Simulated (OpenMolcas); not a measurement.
# RI-MP2/6-31G (RICD fitting, fitting threshold 1e-05) run of KBr (SMILES [K][Br])

Aim: the energy change on altering one bond length of KBr at RI-MP2/6-31G (RICD fitting, fitting threshold 1e-05), from 2 runs. 

Program for the calculation: OpenMolcas 26.06.

1 further run of the same task is left out (set aside as unsound or not needed).

### Step 1. The system as given

KBr has 2 atoms, charge 0, and is taken as a singlet. SMILES: `[K][Br]`. The shape is that of a PBE0-D4/def2-TZVP optimisation.

Bond lengths: K1–Br2 2.848 Å.

### Step 2. Energy and forces at RI-MP2/6-31G (RICD fitting, fitting threshold 1e-05)

The input, struct.xyz:

```xyz
2

K      1.227000    -0.459700     0.613400
Br    -1.197500     0.399500    -0.609300
```

The input, job.inp:

```
* BrK RI-MP2

&GATEWAY
  BasLib
  $CurrDir
  Coord
  struct.xyz
  Basis
  6-31G
  Group
  NoSym
  RICD
  aCD
  CDThreshold
  1e-05

&SEWARD

&SCF
  PrOrbitals
  0

&MBPT2
  Frozen
  14
  Grdt

&ALASKA
```

The basis set 6-31G is read from a file made from the Basis Set Exchange's data (not shown).

Started as:

```sh
$ export MOLCAS_MEM=1860
$ pymolcas job.inp > job.log
```

The log of the run:

```text
--- Start Module: gateway ---
[...]
--- Stop Module: gateway /rc=_RC_ALL_IS_WELL_ ---
[...]
      Basis functions           54
[...]
       Convergence after   9 Iterations
[...]
::    Total SCF energy                              -3171.2638763205
[...]
      Total spin, S                                     0.0000000000
[...]
      Total electronic charge=   54.000000
      Total            charge=   -0.000000
[...]
--- Start Module: mbpt2 ---
[...]
WARNING!
Default frozen orbitals as non valence orbitals is overwritten by user input.
Default values:  20
[...]
       Reference weight ( Cref**2 )         =        0.94000
::    Total MBPT2 energy                            -3171.5470010283
[...]
      Dipole Moment (debye):
      Origin of the operator (angstrom)=   -0.3961    0.1155   -0.2052
                   X=  9.8312E+00               Y= -3.4840E+00               Z=  4.9580E+00           Total=  1.1549E+01
      Quadrupole Moment (debye*angstrom):
[...]
--- Stop Module: mbpt2 /rc=_RC_ALL_IS_WELL_ ---
[...]
--- Start Module: alaska ---
[...]
 *              Molecular gradients               *
 **************************************************
  Irreducible representation: a
 ------------------------------------------------------------------------------------------
                              X                       Y                       Z
 ------------------------------------------------------------------------------------------
  K1               -4.89442287486241E-03    1.73449706496775E-03   -2.46830721756552E-03
  BR2               4.89442287486597E-03   -1.73449706496775E-03    2.46830721756197E-03
 ------------------------------------------------------------------------------------------
--- Stop Module: alaska /rc=_RC_ALL_IS_WELL_ ---
[...]
```

Run time: 6.6 s. Hardware: 1 thread of Arm Neoverse V1, shared host; peak memory 0.27 GiB.

### Step 3. The distorted shape at the same level

The input, struct.xyz:

```xyz
2

K      1.833151    -0.674509     0.919088
Br    -1.197500     0.399500    -0.609300
```

The input, job.inp:

```
* BrK RI-MP2
>>> EXPORT MOLCAS_PRINT=2
&GATEWAY
BasLib
$CurrDir
Coord
struct.xyz
Basis
6-31G
Group
NoSym
RICD
aCD
CDThreshold
1e-05
&SEWARD
&SCF
PrOrbitals
0
&MBPT2
Frozen
14
Grdt
&ALASKA
```

The basis set 6-31G is read from a file made from the Basis Set Exchange's data (not shown).

Started as:

```sh
$ export MOLCAS_MEM=1860
$ pymolcas job.inp > job.log
```

The log of the run:

```text
--- Start Module: gateway ---
[...]
--- Stop Module: gateway /rc=_RC_ALL_IS_WELL_ ---
[...]
      Basis functions           54
[...]
       Convergence after   9 Iterations
[...]
::    Total SCF energy                              -3171.2490196608
[...]
      Total spin, S                                     0.0000000000
[...]
      Total electronic charge=   54.000000
      Total            charge=   -0.000000
[...]
--- Start Module: mbpt2 ---
[...]
WARNING!
Default frozen orbitals as non valence orbitals is overwritten by user input.
Default values:  20
[...]
       Reference weight ( Cref**2 )         =        0.93954
::    Total MBPT2 energy                            -3171.5314059409
[...]
      Dipole Moment (debye):
      Origin of the operator (angstrom)=   -0.1958    0.0445   -0.1041
                   X=  1.2626E+01               Y= -4.4745E+00               Z=  6.3675E+00           Total=  1.4832E+01
      Quadrupole Moment (debye*angstrom):
[...]
--- Stop Module: mbpt2 /rc=_RC_ALL_IS_WELL_ ---
[...]
--- Start Module: alaska ---
[...]
 *              Molecular gradients               *
 **************************************************
  Irreducible representation: a
 ------------------------------------------------------------------------------------------
                              X                       Y                       Z
 ------------------------------------------------------------------------------------------
  K1                1.60935898449335E-02   -5.70328300275147E-03    8.11616038790763E-03
  BR2              -1.60935898449299E-02    5.70328300275325E-03   -8.11616038790586E-03
 ------------------------------------------------------------------------------------------
--- Stop Module: alaska /rc=_RC_ALL_IS_WELL_ ---
[...]
```

It took 6.6 s on 1 thread of Arm Neoverse V1, shared host; peak memory 0.27 GiB.

### Step 4. What came out

At RI-MP2/6-31G (RICD fitting, fitting threshold 1e-05), 14 core orbitals frozen:

```
                                                          quantity           value
                                         first shape: total energy  -3171.54700 Eh
                   first shape: dipole moment (mean-field density)         11.84 D
                  first shape: HOMO energy (Hartree–Fock orbitals)        -8.40 eV
                  first shape: LUMO energy (Hartree–Fock orbitals)        -0.42 eV
                first shape: HOMO–LUMO gap (Hartree–Fock orbitals)         7.97 eV
         first shape: correlation energy (14 core orbitals frozen)      -283.1 mEh
                             first shape: largest force on an atom      0.296 eV/Å
                                     distorted shape: total energy  -3171.53141 Eh
               distorted shape: dipole moment (mean-field density)         15.25 D
              distorted shape: HOMO energy (Hartree–Fock orbitals)        -7.65 eV
              distorted shape: LUMO energy (Hartree–Fock orbitals)        -0.78 eV
            distorted shape: HOMO–LUMO gap (Hartree–Fock orbitals)         6.86 eV
     distorted shape: correlation energy (14 core orbitals frozen)      -282.4 mEh
                         distorted shape: largest force on an atom      0.972 eV/Å
energy change with the K1–Br2 bond stretched from 2.848 to 3.560 Å        0.424 eV
```

In words: With the K1–Br2 bond stretched from 2.848 to 3.560 Å the energy rises by 0.42 eV (40.9 kJ/mol). The first shape isn't relaxed at this level, so the change isn't measured from a minimum. The largest force (first shape) is 0.30 eV/Å: the shape isn't a stationary point for this species at this level.
